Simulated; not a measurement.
# Ni3O2: response properties

This session takes Ni3O2 and sets out to derive Seebeck coefficients and conductivity over τ and compute the clamped-ion elastic constants.

Computed with an electronic-structure code (DFT PBE, scalar-relativistic, plane waves, PAW, unless a step's input says otherwise).

2 further runs of the same task are left out: 2 set aside as unsound or not needed.

### 1 The starting structure

It takes space group R-3m (No. 166, trigonal). The conventional cell has a = 5.823 Å, b = 5.823 Å, c = 5.921 Å, α = 90.00°, β = 90.00°, γ = 120.00°. Around Ni (site symmetry 2/m) lie 2 O at 1.79 Å. Around O (site symmetry 3m) lie 3 Ni at 1.79 Å.

Coordinates:

```
CELL_PARAMETERS angstrom
2.91153 1.68097 1.97374
-2.91153 1.68097 1.97374
0.00000 -3.36194 1.97374
ATOMIC_POSITIONS crystal
Ni 0.50000 0.00000 0.00000
Ni 0.00000 0.50000 0.00000
Ni 0.00000 0.00000 0.50000
O 0.26965 0.26965 0.26965
O 0.73035 0.73035 0.73035
```

This is a trial structure built by rule; it need not be a known or stable form of this composition.

This cell was relaxed beforehand with the same method: volume 11.59 Å³/atom, gap on the mesh none (metal).

It is a trial structure (swap of S by O in Ni3S2), so another structure or a mixture of phases may lie lower.

### 2 States by energy, for transport

The input, input.yaml:

```yaml
crystal:
  lattice:
    - [2.9115276608, 1.6809712787, 1.9737397113]
    - [-2.9115276608, 1.6809712787, 1.9737397113]
    - [0.0, -3.3619425574, 1.9737397113]
  atoms:
    - { symbol: Ni, position: [0.5, 7.276e-07, 0.9999992724] }
    - { symbol: Ni, position: [0.9999992724, 0.5, 7.276e-07] }
    - { symbol: Ni, position: [7.276e-07, 0.9999992724, 0.5] }
    - { symbol: O, position: [0.2696490992, 0.2696490992, 0.2696490992] }
    - { symbol: O, position: [0.7303509008, 0.7303509008, 0.7303509008] }
basis:
  ecutwfc: 420
kpoints:
  mp_grid: { grid: [12, 12, 12] }
hamiltonian:
  xc: pbe
scf:
  occupations: { method: fermi_dirac, width: 0.15 }
output:
  eigenvalues: true
  states_by_energy: {}
checkpoint:
  read: start.run
  write: ck
  compress: false
  write_wavefunctions: false
  write_every: 100000
```

Launch:

```
dft run input.yaml --threads 2 --pin off --max-ram 7168MiB --backend cpu --events-out ev --progress --plain --runs-dir out
```

Output:

```text
Warning: the atoms were moved onto the symmetric positions of the space group found under crystal.symmetry.tolerance 1.0e-5 (fractional; no operation is sought that the atoms, as they stand in a round, miss by more than twice it, and no atom is moved by as much as it), and the run uses the moved positions. Before a round's move an operation carried an atom to 8.47e-6 Å from where it should land, the largest such distance. Atom 0 (counting from 0) moved farthest, by 4.24e-6 Å; the longest move in fractions of the cell, of whichever atom, is 0.10 of the tolerance, in 1 round. To run the atoms as typed, lower crystal.symmetry.tolerance until the operations that they miss are no longer found, or set crystal.symmetry.detect: false (a key that needs symmetry detection or time reversal refuses this as the deck is read). The positions used, in the order of the run's atom list: position: [0.5, -2.2244779260792436e-17, 1.0]; position: [1.0, 0.5, -2.2244779260792436e-17]; position: [-2.2244779260792436e-17, 1.0, 0.5]; position: [0.2696490992, 0.2696490992, 0.2696490992]; position: [0.7303509008, 0.7303509008, 0.7303509008]; The lattice was moved too: crystal.lattice keeps the space group found at crystal.symmetry.tolerance 1.0e-5 only nearly: the operation that it misses by the most changes a squared length by the fraction 1.64e-11. The run uses the lattice that is a stretch of the typed one, with no rotation, onto the one that keeps every operation to a double's rounding (on a very oblique basis the stretch itself rounds by more); the deck's lattice vector that moved farthest moved by 1.59e-11 Å. To run the lattice as typed, set crystal.symmetry.detect: false, as for the atoms. crystal.lattice made exact, in Å and degrees: [[2.9115276607862115, 1.6809712787079607, 1.9737397113], [-2.9115276607862115, 1.6809712787079607, 1.9737397113], [0.0, -3.3619425574159214, 1.9737397113]]. Pasted over the deck's crystal.lattice, beside positions in fractional coordinates, it runs the same cell (given as lengths and angles, that cell in the form's own orientation, a rigid turn of the misfit's size from the one run here, for which a checkpoint.post_process_only pass over this run's state can be refused: where this run relaxes nothing, give such a pass this deck's own crystal.lattice, as typed; behind a relaxation, as crystal.lattice, the state's own cell, identity.cell in its checkpoint.json), and a matrix so pasted ends this notice, except on a very skew basis of the lattice, where the rounding of the pasted numbers themselves can read as a misfit: the cell is then moved again, and that move is told again. The lattice as run is in this notice's lattice.as_run_ang field (Run.prep()["deck_notices"] in Python, the deck_notice line of an events file, deck_notices of dft run --dry-run=json, or deck_notices in record.json in the deck's checkpoint.write directory).
Warning: checkpoint.read: basis.xc_grid differs: saved 2, current 1 (points along each axis for each point of the dense box; where the key is left out runs that use forces, runs that use the stress, dielectric runs by a finite field, finite-displacement phonons, runs of phonons.displacement_patterns under a GGA or a meta-GGA, phonons by method: dfpt, dielectric runs by the response, runs on support functions, runs on PAW files under a meta-GGA or a hybrid on one, runs at kind: all_electron or under a hybrid on a GGA, runs under a text's formulas of a gradient, and runs on PAW files that evaluate rPW86 or Becke's exchange or LYP's correlation can take a finer level, which can go by the root key accuracy; a number is taken as typed: the saved number, typed, holds this deck to the state's level, where the deck is accepted there); the SCF iterates at this deck's level from the saved density; a trajectory continued from that state goes on on another energy surface; basis.xc_grid: 2, typed and accepted, keeps it on the saved one
Warning: RAYON_NUM_THREADS=2 ignored (pool sized by the plan → 2); use --threads N
band count auto-derived: 41 (N_el = 66.0; filled up to band 33; 40 by the electrons, moments and atoms)
Engine: dft, x86_64-unknown-linux-gnu
Pseudopotentials: kind: paw
Pseudopotential: Ni, paw, valence charge 18, recommended cutoff 420 eV (normal), Ni.paw
Pseudopotential: O, paw, valence charge 6, recommended cutoff 420 eV (normal), O.paw
Functional definition: PBE
  parameter kappa = 0.804
  parameter beta = 0.06672455060314922
  exchange = pbe_x(kappa = kappa, mu = beta*pi^2/3)
  correlation = pbe_c(beta = beta)
Crystal: 5 atoms, lattice volume = 57.959 Å³
Basis set: ecut = 420 eV, 1153 PW (Γ)
Bands: 41, of which v1, the nominal top of the filled ones, is band 33 counted from 1 (32 counted from 0)
Symmetry: 12 space group operations
Space group: R-3m (ITA 166), of the structure as read, at distance tolerance 3.9e-5 Å
k-points: 189 of 1728
Non-local potential: Ni, projectors of the file, l = 0: 3, l = 1: 2, l = 2: 3, l = 3: 1
Non-local potential: O, projectors of the file, l = 0: 2, l = 1: 2, l = 2: 1
PAW form: soft (Blöchl's): semilocal exchange-correlation on the pseudo side does not see the compensation charge
PAW one-centre angular grid: Ni, 590 points (default); XC on 64 Gauss nodes
PAW one-centre angular grid: O, 110 points (default); XC on 64 Gauss nodes
Initial density: read from a saved state, or passed on in memory by an earlier SCF of this step, an earlier step, the calling program or the single point that the run made first
Initial wavefunctions: pseudopotential atomic-orbital guess
Functional: x = pbe(κ = 0.804, μ = 0.2195149727645171), c = pbe(β = 0.06672455060314922)
iter 1 solved again at ethr=9.41e-8 eV; its pass at ethr=3.10e-3 eV (dr2=6.21e-5 eV) is discarded
SCF iter   1: F=—  HF=-18651.430505 eV  |F-HF|=—  |Δ(HF+E_count)|=         —  Δρ=1.46e-6  dr2=6.67e-10  ethr=9.41e-8  ⟨swp⟩=3.0  Hψ=47719  notcnv=0
eigensolver tolerance schedule: the retry pair's looser diagonalisation over-reported the residual by 93070.12 of it (diagonalisation noise at an unbounded share of the residual, at the tolerance the schedule requests for it); recorded, not acted on — ethr = c·dr2/N_el stays at c = 1.0e-1
preconditioner: auto → LDOS  [metal: Δε(μ)=0.006 eV  Ē_g=9.518 eV  σ=0.150 eV  W_gap=0.01  n_scr=24 (ndim 8)  ℏωp=31.6 eV  f_vac=0.048  D(μ)=4.92/eV (n_scr^D=62)  β→1.0]
SCF iter   2: F=-18651.430505 eV  HF=-18651.430505 eV  |F-HF|=1.87e-9  |Δ(HF+E_count)|=   4.35e-8  Δρ=2.50e-6  dr2=1.76e-9  ethr=1.01e-12  ⟨swp⟩=6.5  Hψ=33117  notcnv=0
SCF 1 converged in 2 iterations: F = -18651.430505 eV  dr2 = 1.76e-9
NSCF: frozen V_eff on 8 k-points
SCF converged after 2 iterations
Free energy (F): -18651.430505 eV
Harris-Foulkes:  -18651.430505 eV  (|F-HF|=1.87e-9)
Internal energy: -18651.053190 eV  (E = F + TS)
E sigma→0 (E₀):  -18651.241847 eV
Entropy (-TS):   -0.377316 eV (-75.463 meV/atom)
Fermi energy:    11.201095 eV
--- Per-component energies (eV) ---
  E_band       = -1200.550114
  E_kinetic    = 1190.707079
  E_local      = -13416.990976  (includes V_loc(G=0)·N_el)
  E_nonlocal   = 2013.177461
  E_hartree    = 5588.717233
  E_xc         = -396.470011
  E_vxc        = -508.992206  (∫ρ·V_xc dr)
  E_paw        = -5210.258763  (= ΣΔE_a)
  E_vpaw       = -1655.897777  (= ΣTr[D̂ρ^β])
  E_aug_tail   = 0.006345  (compensation charges beyond the density's cutoff)
  E_ewald      = -8419.941557
  E_smearing   = -0.377316  (= −TS)
  E_closure    = 0.000000  (closes the sum)
  Σ components = -18651.430505   (vs F -18651.430505, Δ=0.00e0)
--- Band table (eV; the first three rows and the last of 189) ---
  k-point 0: bands = ["-91.8830", "-91.8715", "-91.8715", "-52.8388", "-52.8137", "-52.8137", "-52.1465", "-52.1465", "-52.0748", "-51.9200", "-51.8923", "-51.8923", "-8.6487", "-7.4482", "4.3092", "4.3092", "4.9128", "6.7528", "7.0122", "7.0122", "8.5619", "8.7081", "8.7081", "9.0161", "9.0161", "10.1005", "10.1005", "10.1437", "10.3624", "10.6110", "10.6110", "11.0119", "11.2731", "12.6593", "12.6593", "13.7345", "14.2604", "14.2604", "21.6335", "22.6321", "22.6321"]
  k-point 1: bands = ["-91.8828", "-91.8716", "-91.8715", "-52.8384", "-52.8141", "-52.8137", "-52.1463", "-52.1453", "-52.0758", "-51.9196", "-51.8928", "-51.8925", "-8.6285", "-7.4680", "4.3328", "4.3331", "4.9505", "6.6759", "6.9398", "6.9920", "8.4158", "8.7313", "8.8293", "9.0630", "9.0854", "10.0939", "10.1334", "10.1496", "10.3604", "10.5924", "10.5960", "11.0133", "11.2209", "12.3412", "12.6420", "13.7655", "14.3958", "14.6179", "21.3880", "22.5071", "22.5868"]
  k-point 2: bands = ["-91.8823", "-91.8721", "-91.8715", "-52.8373", "-52.8152", "-52.8137", "-52.1458", "-52.1419", "-52.0789", "-51.9186", "-51.8944", "-51.8930", "-8.5693", "-7.5262", "4.4003", "4.4040", "5.0609", "6.4511", "6.7564", "6.9547", "8.2135", "8.7927", "8.9663", "9.1862", "9.2603", "10.0725", "10.1447", "10.2275", "10.3566", "10.5395", "10.5567", "11.0010", "11.0932", "11.7779", "12.5977", "13.9184", "14.7602", "15.2203", "20.8312", "22.2969", "22.4445"]
  k-point 188: bands = ["-91.8777", "-91.8777", "-91.8704", "-52.8452", "-52.8111", "-52.8111", "-52.1704", "-52.0991", "-52.0991", "-51.9139", "-51.9139", "-51.8769", "-8.2822", "-7.6299", "4.4083", "4.4083", "5.5617", "5.9173", "5.9173", "6.9250", "8.0469", "8.0469", "9.2682", "9.4493", "9.4493", "9.7261", "10.1531", "10.1531", "10.2491", "10.6496", "10.6496", "10.6847", "11.8962", "11.8962", "12.0997", "15.7166", "15.9245", "15.9245", "17.9451", "17.9451", "21.5567"]
```

Wall time 6.8 min (2 threads of Intel Xeon Platinum 8259CL at 2.50GHz (Skylake/Cascade Lake), shared host); peak memory 1.2 GiB.

From states_by_energy.tsv, Boltzmann transport with a constant relaxation time and rigid bands; the chemical potential follows from the electron count.

```
T (K)  S xx, yy, zz (μV/K)  σ/τ xx, yy, zz (10²⁰/(Ω·m·s))  plasma energy (eV)
  300  -19.4, -19.4, -14.7                  1.7, 1.7, 1.2    2.86, 2.86, 2.45
  600  -13.9, -13.9, -17.3                  1.8, 1.8, 1.4    2.94, 2.94, 2.59
  900    -8.4, -8.4, -20.3                  1.9, 1.9, 1.5    3.02, 3.02, 2.72
```

(Continued in part 2 of 2.)
